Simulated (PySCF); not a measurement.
# doublet SiSe+ at 6 levels

Wanted: a comparison of 6 runs (U-revPBE/aug-cc-pVTZ, UB3LYP/aug-cc-pVTZ, UCAM-B3LYP/aug-cc-pVTZ, UM06-2X/aug-cc-pVTZ, UTPSS/aug-cc-pVTZ, UCCSD(T)/aug-cc-pVTZ) of doublet SiSe+. 

Program for the calculation: PySCF 2.14.0.

1 further run of the same task is left out (set aside as unsound or not needed).

## Step 1: Starting point

SiSe+: 2 atoms, total charge +1, spin state doublet. SMILES of the parent species: `[Si][Se]`. The shape comes from GFN2-xTB, which is rough for such elements, and wasn't checked as a minimum. That shape belongs to the parent species and isn't relaxed for this state.

Bond lengths: Si1–Se2 2.125 Å.

## Step 2: A single-point energy at U-revPBE/aug-cc-pVTZ (run 1)

geometry.xyz

```xyz
2
SeSi
Si     0.000000     0.000000     0.000000
Se     0.000000     0.000000     2.124530
```

job.py

```python
from pyscf import gto, dft

mol = gto.Mole()
mol.atom = 'geometry.xyz'
mol.spin = 1
mol.max_memory = 1860
mol.verbose = 3
mol.basis = 'aug-cc-pvtz'
mol.charge = 1
mol.build()

myscf = dft.UKS(mol)
myscf.xc = 'revpbe'
myscf.grids.level = 5
myscf.conv_tol = 1e-10
myscf.kernel()
if not myscf.converged:
    myscf = myscf.newton().run(myscf.mo_coeff, myscf.mo_occ)

e_final = myscf.e_tot
print('E(%s) = %.9f' % ('REVPBE', e_final))
```

Launch:

```sh
$ OMP_NUM_THREADS=1 python job.py
```

The log of the run:

```text
WARN: HOMO -0.258019555328281 >= LUMO -0.25801955532828

WARN: HOMO -0.483001383232759 >= LUMO -0.482332792136111

converged SCF energy = -2690.4929811616  <S^2> = 0.75705952  2S+1 = 2.0070471
E(REVPBE) = -2690.492981162
```

Run time: 31 s. Hardware: 1 thread of Arm Neoverse V1, shared host; peak memory 0.54 GiB.

## Step 3: The energy at UB3LYP/aug-cc-pVTZ (run 2)

calc.py

```python
from pyscf import gto, dft

system = gto.Mole()
system.atom = 'Si 0.000000 0.000000 0.000000; Se 0.000000 0.000000 2.124530'
system.max_memory = 1860
system.verbose = 3
system.spin = 1
system.basis = 'aug-cc-pvtz'
system.charge = 1
system.build()

calc0 = dft.UKS(system, xc='b3lyp')
calc0.grids.level = 5
calc0.conv_tol = 1e-10
calc0.kernel()
if not calc0.converged:
    calc0 = calc0.newton().run(calc0.mo_coeff, calc0.mo_occ)

energy = calc0.e_tot
print('E(%s) = %.9f' % ('B3LYP', energy))
```

Launch:

```sh
$ OMP_NUM_THREADS=1 python calc.py
```

The log of the run:

```text
WARN: HOMO -0.267384367150973 >= LUMO -0.267384367150972

converged SCF energy = -2690.7958939078  <S^2> = 0.75673448  2S+1 = 2.0067232
E(B3LYP) = -2690.795893908
```

Wall time 24 s (1 thread of Arm Neoverse V1, shared host); peak memory 0.55 GiB.

Runs 3 to 5 aren't shown in full; the table further down has their settings and results.

## Step 4: The energy at UCCSD(T)/aug-cc-pVTZ (run 6)

input.py

```python
from pyscf import gto, cc

mol = gto.Mole()
mol.atom = [
    ('Si', (0.000000, 0.000000, 0.000000)),
    ('Se', (0.000000, 0.000000, 2.124530)),
]
mol.max_memory = 1860
mol.charge = 1
mol.basis = 'aug-cc-pvtz'
mol.verbose = 3
mol.spin = 1
mol.build()

mf = mol.UHF()
mf.conv_tol = 1e-10
mf.kernel()
if not mf.converged:
    mf = mf.newton().run(mf.mo_coeff, mf.mo_occ)

mycc = cc.CCSD(mf, frozen=14)
mycc.kernel()
e_t = mycc.ccsd_t()
e_final = mycc.e_tot + e_t
print('E = %.10f Eh' % e_final)
```

Launch:

```sh
$ OMP_NUM_THREADS=1 python input.py
```

The log of the run:

```text
converged SCF energy = -2688.50186299801  <S^2> = 0.85440835  2S+1 = 2.1018167
E(UCCSD) = -2688.801419122093  E_corr = -0.2995561240873615
UCCSD(T) correction = -0.0199283633157323
E = -2688.8213474854 Eh
```

It took 5.3 min on 1 thread of Arm Neoverse V1, shared host; peak memory 3.6 GiB.

## Step 5: Overview of the runs

| run | level | integration grid | frozen core orbitals | energy (Eh) | HOMO energy (eV) | LUMO energy (eV) | ⟨S²⟩ | wall time |
| --- | --- | --- | --- | --- | --- | --- | --- | --- |
| 1 | U-revPBE/aug-cc-pVTZ | 5 | – | -2690.492981 | -13.23 | -13.08 | 0.757 | 31 s |
| 2 | UB3LYP/aug-cc-pVTZ | 5 | – | -2690.795894 | -14.01 | -12.61 | 0.757 | 24 s |
| 3 | UCAM-B3LYP/aug-cc-pVTZ | 5 | – | -2690.862194 | -15.43 | -11.29 | 0.760 | 61 s |
| 4 | UM06-2X/aug-cc-pVTZ | 5 | – | -2690.746457 | -15.18 | -11.34 | 0.760 | 54 s |
| 5 | UTPSS/aug-cc-pVTZ | 5 | – | -2690.695373 | -13.35 | -13.07 | 0.759 | 77 s |
| 6 | UCCSD(T)/aug-cc-pVTZ | – | 14 | -2688.821347 | -16.17 | -8.48 | 0.854 | 5.3 min |

## Step 6: Outcome

| quantity | value |
| --- | --- |
| run 6: total energy | -2688.82135 Eh |
| run 6: HOMO energy (Hartree–Fock orbitals) (highest over α and β) | -16.17 eV |
| run 6: LUMO energy (Hartree–Fock orbitals) (lowest over α and β) | -8.48 eV |
| run 6: correlation energy (14 core orbitals frozen) | -319.5 mEh |
| run 6: (T) correction | -19.93 mEh |
| run 6: ⟨S²⟩ of the reference determinant | 0.854 |
| run 6: T1 diagnostic | 0.034 |

**Reading.** Totals of different functionals can't be ranked against each other. Spin contamination of the reference: run 6 ⟨S²⟩ = 0.85. All runs together took 9.5 min, the longest 5.3 min.
